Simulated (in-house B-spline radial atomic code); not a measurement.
# Ac⁵¹⁺: excited configurations in jj coupling

Aim: the energies of several excited configurations of Ac⁵¹⁺ above a reference configuration, each from its own self-consistent run.

Program: in-house B-spline radial atomic code version 1. Level of theory: Dirac-Hartree-Fock, average of configuration, Fermi nucleus, basis-set limit. These are calculated values, not measurements, unless marked.

## Step 1: What is computed

```
element       : actinium (Z = 89)
charge        : +51
electrons     : 38
configuration : 1s2 2s2 2p6 3s2 3p6 3d10 4s2 4p6 4d-2
Hamiltonian   : Dirac-Coulomb
nucleus       : Fermi, rms radius 5.670 fm
```

In configurations, a minus sign after the shell means j = l − 1/2 and a plus sign j = l + 1/2; the count of electrons follows.

Input settings:

```ini
Z = 89
electrons = 38.0
configuration = 1s2 2s2 2p6 3s2 3p6 3d10 4s2 4p6 4d-2
hamiltonian = dirac
method = hf
spin_polarised = False
nucleus = fermi
rms_radius = 5.669742287528599
mass_number = 227
atomic_mass = 227.027750594
speed_of_light = 137.035999084
```

From the earlier run of the reference: total energy -23862.939455 hartree. Levels, eight at most:

```
orbital  occupation  energy (eV)  <r> (bohr)
  3p1/2           2     -7296.36      0.1435
  3p3/2           4     -6519.89      0.1599
  3d3/2           4     -5996.65      0.1383
  3d5/2           6     -5832.26      0.1433
  4s1/2           2     -3540.07      0.3088
  4p1/2           2     -3387.83      0.3043
  4p3/2           4     -3125.59      0.3289
  4d3/2           2     -2909.70      0.3155
```

## Step 2: Run with 1s2 2s2 2p6 3s2 3p6 3d10 4s2 4p6 4d-1 8d-1

The settings differ from step 1 so:

```diff
@@ -2,3 +2,3 @@
 electrons = 38.0
-configuration = 1s2 2s2 2p6 3s2 3p6 3d10 4s2 4p6 4d-2
+configuration = 1s2 2s2 2p6 3s2 3p6 3d10 4s2 4p6 4d-1 8d-1
 hamiltonian = dirac
```

The program writes no log. Results of the run, from its result record (rounded, main fields):

```text
status: converged
iterations: 11
energy [hartree]: {"total": -23779.3822846, "kinetic": 28979.5306968, "nuclear": -57008.8622875, "coulomb": 4579.03808762, "exact_exchange": -329.088781625}
breit [hartree]: {"gaunt": 36.00965, "retardation": -3.723658, "frequency_dependence": -0.857518}
qed [hartree]: {"self_energy": 29.4315, "uehling": -6.985646, "wichmann_kroll": 0.3575777}
recoil [hartree]: 0.03509606
total_with_corrections [hartree]: -23725.1152798
orbitals [hartree, bohr; first row names the columns]:
  - ["name", "occ", "eps", "<r>"]
  - ["1s1/2", 2.0, -4052.1608, 0.014333]
  - ["2s1/2", 2.0, -835.97319, 0.059372]
  - ["2p1/2", 2.0, -808.05377, 0.048347]
  - ["2p3/2", 4.0, -688.2344, 0.058088]
  - ["3s1/2", 2.0, -283.01651, 0.15235]
  - ["3p1/2", 2.0, -270.67515, 0.14334]
  - ["3p3/2", 4.0, -242.09847, 0.15975]
  - ["3d3/2", 4.0, -222.88096, 0.13816]
  - ["3d5/2", 6.0, -216.9041, 0.14311]
  - ["4s1/2", 2.0, -131.97437, 0.30772]
  - ["4p1/2", 2.0, -126.22993, 0.30321]
  - ["4p3/2", 4.0, -116.70293, 0.32743]
  - ["4d3/2", 1.0, -108.64774, 0.31513]
  - ["8d3/2", 1.0, -23.526189, 1.6147]
sum_r [bohr^k]: {"-1": 640.6597, "1": 7.579587, "2": 4.429654}
energy_minus_base [hartree]: 83.5571704
energy_minus_base_with_corrections [hartree]: 83.4799133
```

Run time: 1.1 s. Hardware: 1 thread, shared host.

energy_minus_base is the energy less that of the reference run.

## Step 3: Configuration 1s2 2s2 2p6 3s2 3p6 3d10 4s2 4p6 4d-1 6g+1

The settings differ from step 2 so:

```diff
@@ -2,3 +2,3 @@
 electrons = 38.0
-configuration = 1s2 2s2 2p6 3s2 3p6 3d10 4s2 4p6 4d-1 8d-1
+configuration = 1s2 2s2 2p6 3s2 3p6 3d10 4s2 4p6 4d-1 6g+1
 hamiltonian = dirac
```

Result record:

```text
status: converged
iterations: 8
energy [hartree]: {"total": -23794.5097361, "kinetic": 28994.0378004, "nuclear": -57062.0889909, "coulomb": 4602.66183011, "exact_exchange": -329.120375728}
breit [hartree]: {"gaunt": 35.99744, "retardation": -3.721857, "frequency_dependence": -0.8575364}
qed [hartree]: {"self_energy": 29.43147, "uehling": -6.985639, "wichmann_kroll": 0.3575774}
recoil [hartree]: 0.03515516
total_with_corrections [hartree]: -23740.2531211
orbitals [hartree, bohr; first row names the columns]:
  - ["name", "occ", "eps", "<r>"]
  - ["1s1/2", 2.0, -4051.5621, 0.014333]
  - ["2s1/2", 2.0, -835.35642, 0.059371]
  - ["2p1/2", 2.0, -807.43815, 0.048346]
  - ["2p3/2", 4.0, -687.62004, 0.058086]
  - ["3s1/2", 2.0, -282.35901, 0.15234]
  - ["3p1/2", 2.0, -270.01916, 0.14333]
  - ["3p3/2", 4.0, -241.44135, 0.15975]
  - ["3d3/2", 4.0, -222.22474, 0.13815]
  - ["3d5/2", 6.0, -216.2536, 0.1431]
  - ["4s1/2", 2.0, -131.33844, 0.30783]
  - ["4p1/2", 2.0, -125.5887, 0.30333]
  - ["4p3/2", 4.0, -116.07963, 0.32758]
  - ["4d3/2", 1.0, -108.19561, 0.31402]
  - ["6g9/2", 1.0, -38.463984, 0.81676]
sum_r [bohr^k]: {"-1": 641.2578, "1": 6.781431, "2": 2.257988}
energy_minus_base [hartree]: 68.4297189
energy_minus_base_with_corrections [hartree]: 68.342072
```

Wall time 0.41 s (1 thread, shared host).

## Step 4: Configuration 1s2 2s2 2p6 3s2 3p6 3d10 4s2 4p-2 4p+3 4d+2 8p+1

The settings differ from step 3 so:

```diff
@@ -2,3 +2,3 @@
 electrons = 38.0
-configuration = 1s2 2s2 2p6 3s2 3p6 3d10 4s2 4p6 4d-1 6g+1
+configuration = 1s2 2s2 2p6 3s2 3p6 3d10 4s2 4p-2 4p+3 4d+2 8p+1
 hamiltonian = dirac
```

Result record:

```text
status: converged
iterations: 8
energy [hartree]: {"total": -23768.2423598, "kinetic": 28959.5686752, "nuclear": -56977.4526282, "coulomb": 4576.15633069, "exact_exchange": -326.514737459}
breit [hartree]: {"gaunt": 35.89951, "retardation": -3.712055, "frequency_dependence": -0.848105}
qed [hartree]: {"self_energy": 29.42072, "uehling": -6.985707, "wichmann_kroll": 0.3575681}
recoil [hartree]: 0.03503328
total_with_corrections [hartree]: -23714.0753923
orbitals [hartree, bohr; first row names the columns]:
  - ["name", "occ", "eps", "<r>"]
  - ["1s1/2", 2.0, -4052.4398, 0.014332]
  - ["2s1/2", 2.0, -836.00794, 0.059368]
  - ["2p1/2", 2.0, -808.05014, 0.048337]
  - ["2p3/2", 4.0, -688.31753, 0.058091]
  - ["3s1/2", 2.0, -282.9844, 0.15237]
  - ["3p1/2", 2.0, -270.63727, 0.14333]
  - ["3p3/2", 4.0, -242.05727, 0.15998]
  - ["3d3/2", 4.0, -222.75521, 0.1382]
  - ["3d5/2", 6.0, -216.97524, 0.14309]
  - ["4s1/2", 2.0, -131.80816, 0.3077]
  - ["4p1/2", 2.0, -125.94724, 0.30325]
  - ["4p3/2", 3.0, -116.92358, 0.32707]
  - ["4d5/2", 2.0, -106.76506, 0.32062]
  - ["8p3/2", 1.0, -24.178567, 1.5965]
sum_r [bohr^k]: {"-1": 640.3068, "1": 7.559977, "2": 4.348464}
energy_minus_base [hartree]: 94.6970952
energy_minus_base_with_corrections [hartree]: 94.5198008
```

It took 0.73 s on 1 thread, shared host.

## Step 5: Run with 1s2 2s2 2p6 3s2 3p6 3d-3 3d+6 4s2 4p6 4d+2 8p-1

The settings differ from step 4 so:

```diff
@@ -2,3 +2,3 @@
 electrons = 38.0
-configuration = 1s2 2s2 2p6 3s2 3p6 3d10 4s2 4p-2 4p+3 4d+2 8p+1
+configuration = 1s2 2s2 2p6 3s2 3p6 3d-3 3d+6 4s2 4p6 4d+2 8p-1
 hamiltonian = dirac
```

Result record:

```text
status: converged
iterations: 8
energy [hartree]: {"total": -23664.2035189, "kinetic": 28855.896321, "nuclear": -56689.0272224, "coulomb": 4489.67328439, "exact_exchange": -320.745901869}
breit [hartree]: {"gaunt": 35.71619, "retardation": -3.703793, "frequency_dependence": -0.8621334}
qed [hartree]: {"self_energy": 29.462, "uehling": -6.989426, "wichmann_kroll": 0.357775}
recoil [hartree]: 0.0350949
total_with_corrections [hartree]: -23610.1878069
orbitals [hartree, bohr; first row names the columns]:
  - ["name", "occ", "eps", "<r>"]
  - ["1s1/2", 2.0, -4055.8537, 0.014333]
  - ["2s1/2", 2.0, -839.50187, 0.059346]
  - ["2p1/2", 2.0, -811.41038, 0.048308]
  - ["2p3/2", 4.0, -691.90149, 0.058058]
  - ["3s1/2", 2.0, -285.1136, 0.15191]
  - ["3p1/2", 2.0, -272.56045, 0.14288]
  - ["3p3/2", 4.0, -244.17429, 0.15917]
  - ["3d3/2", 3.0, -225.20205, 0.13749]
  - ["3d5/2", 6.0, -219.43749, 0.14232]
  - ["4s1/2", 2.0, -132.77997, 0.30631]
  - ["4p1/2", 2.0, -126.76594, 0.30171]
  - ["4p3/2", 4.0, -117.60993, 0.32559]
  - ["4d5/2", 2.0, -107.63712, 0.31848]
  - ["8p1/2", 1.0, -25.056229, 1.54]
sum_r [bohr^k]: {"-1": 637.0661, "1": 7.66426, "2": 4.234104}
energy_minus_base [hartree]: 198.735936
energy_minus_base_with_corrections [hartree]: 198.407386
```

Run time: 0.39 s. Hardware: 1 thread, shared host.

## Step 6: Configuration 1s2 2s2 2p6 3s2 3p6 3d10 4s2 4p-2 4p+3 4d+2 7g-1

The settings differ from step 5 so:

```diff
@@ -2,3 +2,3 @@
 electrons = 38.0
-configuration = 1s2 2s2 2p6 3s2 3p6 3d-3 3d+6 4s2 4p6 4d+2 8p-1
+configuration = 1s2 2s2 2p6 3s2 3p6 3d10 4s2 4p-2 4p+3 4d+2 7g-1
 hamiltonian = dirac
```

Result record:

```text
status: converged
iterations: 8
energy [hartree]: {"total": -23772.3053848, "kinetic": 28963.0753552, "nuclear": -56994.3662736, "coulomb": 4585.46035917, "exact_exchange": -326.474825617}
breit [hartree]: {"gaunt": 35.88504, "retardation": -3.709132, "frequency_dependence": -0.8468902}
qed [hartree]: {"self_energy": 29.41875, "uehling": -6.985723, "wichmann_kroll": 0.3575676}
recoil [hartree]: 0.03505953
total_with_corrections [hartree]: -23718.1507181
orbitals [hartree, bohr; first row names the columns]:
  - ["name", "occ", "eps", "<r>"]
  - ["1s1/2", 2.0, -4052.2424, 0.014332]
  - ["2s1/2", 2.0, -835.7777, 0.059367]
  - ["2p1/2", 2.0, -807.82866, 0.048336]
  - ["2p3/2", 4.0, -688.08594, 0.058089]
  - ["3s1/2", 2.0, -282.71747, 0.15236]
  - ["3p1/2", 2.0, -270.3752, 0.14333]
  - ["3p3/2", 4.0, -241.78722, 0.15998]
  - ["3d3/2", 4.0, -222.49528, 0.13819]
  - ["3d5/2", 6.0, -216.71099, 0.14308]
  - ["4s1/2", 2.0, -131.54416, 0.30775]
  - ["4p1/2", 2.0, -125.68764, 0.3033]
  - ["4p3/2", 3.0, -116.66142, 0.32716]
  - ["4d5/2", 2.0, -106.50382, 0.3207]
  - ["7g7/2", 1.0, -28.241749, 1.1845]
sum_r [bohr^k]: {"-1": 640.4968, "1": 7.148409, "2": 3.09514}
energy_minus_base [hartree]: 90.6340702
energy_minus_base_with_corrections [hartree]: 90.444475
```

Run time: 0.51 s. Hardware: 1 thread, shared host.

Radial density 4πr²n(r) and radial functions P(r) = rR(r):

```csv
r (bohr),4πr²n,4p3/2,4d5/2,7g7/2
0.00147,31.86,0.0128,0.0001,0.0000
0.00224,52.82,0.0275,0.0003,0.0000
0.00340,81.13,0.0573,0.0011,0.0000
0.00517,112.3,0.1168,0.0037,0.0000
0.00785,133.4,0.2271,0.0116,0.0000
0.0119,132.0,0.4118,0.0350,0.0000
0.0181,119.4,0.6717,0.0999,0.0000
0.0275,136.4,0.9046,0.2597,0.0003
0.0418,168.5,0.8239,0.5872,0.0017
0.0634,141.8,0.0814,1.0595,0.0097
0.0963,138.2,-1.0520,1.2961,0.0469
0.146,138.6,-1.0459,0.5210,0.1823
0.222,57.80,0.9196,-1.2537,0.5096
0.338,40.66,2.0752,-1.9932,0.7316
0.513,5.866,0.8886,-0.8758,-0.1462
0.779,0.5490,0.0782,-0.0906,-0.7110
1.18,1.086,0.0008,-0.0012,1.0420
1.80,0.2661,0.0000,0.0000,0.5158
2.73,0.0001689,0.0000,0.0000,0.0130
4.15,5.572e-10,0.0000,0.0000,0.0000
```

Clear maxima of the radial density (full grid of the record): 0.0097, 0.042, 0.12, 1.5 bohr.

## Step 7: 1s2 2s2 2p6 3s2 3p6 3d10 4s2 4p6 4d-1 4d+1

The settings differ from step 6 so:

```diff
@@ -2,3 +2,3 @@
 electrons = 38.0
-configuration = 1s2 2s2 2p6 3s2 3p6 3d10 4s2 4p-2 4p+3 4d+2 7g-1
+configuration = 1s2 2s2 2p6 3s2 3p6 3d10 4s2 4p6 4d-1 4d+1
 hamiltonian = dirac
```

Result record:

```text
status: converged
iterations: 8
energy [hartree]: {"total": -23861.0240903, "kinetic": 29059.8109271, "nuclear": -57259.761172, "coulomb": 4670.12572445, "exact_exchange": -331.199569783}
breit [hartree]: {"gaunt": 36.07145, "retardation": -3.737788, "frequency_dependence": -0.8577854}
qed [hartree]: {"self_energy": 29.42861, "uehling": -6.984352, "wichmann_kroll": 0.3575116}
recoil [hartree]: 0.03511544
total_with_corrections [hartree]: -23806.7113313
orbitals [hartree, bohr; first row names the columns]:
  - ["name", "occ", "eps", "<r>"]
  - ["1s1/2", 2.0, -4049.3098, 0.014333]
  - ["2s1/2", 2.0, -833.17437, 0.059379]
  - ["2p1/2", 2.0, -805.2028, 0.048352]
  - ["2p3/2", 4.0, -685.45836, 0.058098]
  - ["3s1/2", 2.0, -280.54968, 0.15247]
  - ["3p1/2", 2.0, -268.1697, 0.14346]
  - ["3p3/2", 4.0, -239.66692, 0.15995]
  - ["3d3/2", 4.0, -220.33925, 0.13834]
  - ["3d5/2", 6.0, -214.44362, 0.14328]
  - ["4s1/2", 2.0, -130.12342, 0.30875]
  - ["4p1/2", 2.0, -124.3044, 0.30437]
  - ["4p3/2", 4.0, -114.99287, 0.32873]
  - ["4d3/2", 1.0, -106.92748, 0.31549]
  - ["4d5/2", 1.0, -105.01087, 0.32235]
sum_r [bohr^k]: {"-1": 643.4788, "1": 6.30024, "2": 1.631306}
energy_minus_base [hartree]: 1.91536476
energy_minus_base_with_corrections [hartree]: 1.88386177
```

Run time: 0.32 s. Hardware: 1 thread, shared host.

## Step 8: 1s2 2s2 2p6 3s2 3p6 3d10 4s2 4p6 4d+2

The settings differ from step 7 so:

```diff
@@ -2,3 +2,3 @@
 electrons = 38.0
-configuration = 1s2 2s2 2p6 3s2 3p6 3d10 4s2 4p6 4d-1 4d+1
+configuration = 1s2 2s2 2p6 3s2 3p6 3d10 4s2 4p6 4d+2
 hamiltonian = dirac
```

Result record:

```text
status: converged
iterations: 8
energy [hartree]: {"total": -23859.1545411, "kinetic": 29054.0470432, "nuclear": -57249.9824338, "coulomb": 4668.52606493, "exact_exchange": -331.745215442}
breit [hartree]: {"gaunt": 36.04086, "retardation": -3.737692, "frequency_dependence": -0.8592551}
qed [hartree]: {"self_energy": 29.43336, "uehling": -6.984443, "wichmann_kroll": 0.3575159}
recoil [hartree]: 0.03511286
total_with_corrections [hartree]: -23804.8690854
orbitals [hartree, bohr; first row names the columns]:
  - ["name", "occ", "eps", "<r>"]
  - ["1s1/2", 2.0, -4049.4211, 0.014333]
  - ["2s1/2", 2.0, -833.26054, 0.059378]
  - ["2p1/2", 2.0, -805.22656, 0.048348]
  - ["2p3/2", 4.0, -685.58819, 0.058098]
  - ["3s1/2", 2.0, -280.60303, 0.15246]
  - ["3p1/2", 2.0, -268.20259, 0.14345]
  - ["3p3/2", 4.0, -239.73165, 0.15996]
  - ["3d3/2", 4.0, -220.305, 0.13836]
  - ["3d5/2", 6.0, -214.55499, 0.14325]
  - ["4s1/2", 2.0, -130.15127, 0.30872]
  - ["4p1/2", 2.0, -124.10804, 0.30438]
  - ["4p3/2", 4.0, -115.12217, 0.32861]
  - ["4d5/2", 2.0, -105.05471, 0.32227]
sum_r [bohr^k]: {"-1": 643.3689, "1": 6.306294, "2": 1.635603}
energy_minus_base [hartree]: 3.78491398
energy_minus_base_with_corrections [hartree]: 3.72610767
```

Wall time 0.29 s (1 thread, shared host).

## Step 9: The excitation energies

| net move | configuration | energy above the reference (eV) | with Breit, QED, recoil (eV) | largest <r> (bohr) |
| --- | --- | --- | --- | --- |
| 4d3/2 → 4d5/2 | 1s2 2s2 2p6 3s2 3p6 3d10 4s2 4p6 4d-1 4d+1 | 52.120 | 51.262 | 0.329 |
| 2×4d3/2 → 2×4d5/2 | 1s2 2s2 2p6 3s2 3p6 3d10 4s2 4p6 4d+2 | 102.99 | 101.39 | 0.329 |
| 4d3/2 → 6g9/2 | 1s2 2s2 2p6 3s2 3p6 3d10 4s2 4p6 4d-1 6g+1 | 1862.07 | 1859.68 | 0.817 |
| 4d3/2 → 8d3/2 | 1s2 2s2 2p6 3s2 3p6 3d10 4s2 4p6 4d-1 8d-1 | 2273.71 | 2271.60 | 1.61 |
| 2×4d3/2, 4p3/2 → 2×4d5/2, 7g7/2 | 1s2 2s2 2p6 3s2 3p6 3d10 4s2 4p-2 4p+3 4d+2 7g-1 | 2466.28 | 2461.12 | 1.18 |
| 2×4d3/2, 4p3/2 → 2×4d5/2, 8p3/2 | 1s2 2s2 2p6 3s2 3p6 3d10 4s2 4p-2 4p+3 4d+2 8p+1 | 2576.84 | 2572.01 | 1.60 |
| 3d3/2, 2×4d3/2 → 2×4d5/2, 8p1/2 | 1s2 2s2 2p6 3s2 3p6 3d-3 3d+6 4s2 4p6 4d+2 8p-1 | 5407.88 | 5398.94 | 1.54 |

What this shows: At the bottom stands 4d3/2 → 4d5/2 (52.120 eV), at the top 3d3/2, 2×4d3/2 → 2×4d5/2, 8p1/2 (5407.88 eV). Koopmans' estimate of the ionisation threshold is 2909.70 eV; 1 configuration exceeds it by over 2 % and could autoionise. Two partly filled shells share a symmetry and can mix in the average, which may lower the energy, for: 4d3/2 → 8d3/2; 2×4d3/2, 4p3/2 → 2×4d5/2, 8p3/2. These are averages over configurations, without correlation, not spectroscopic levels.
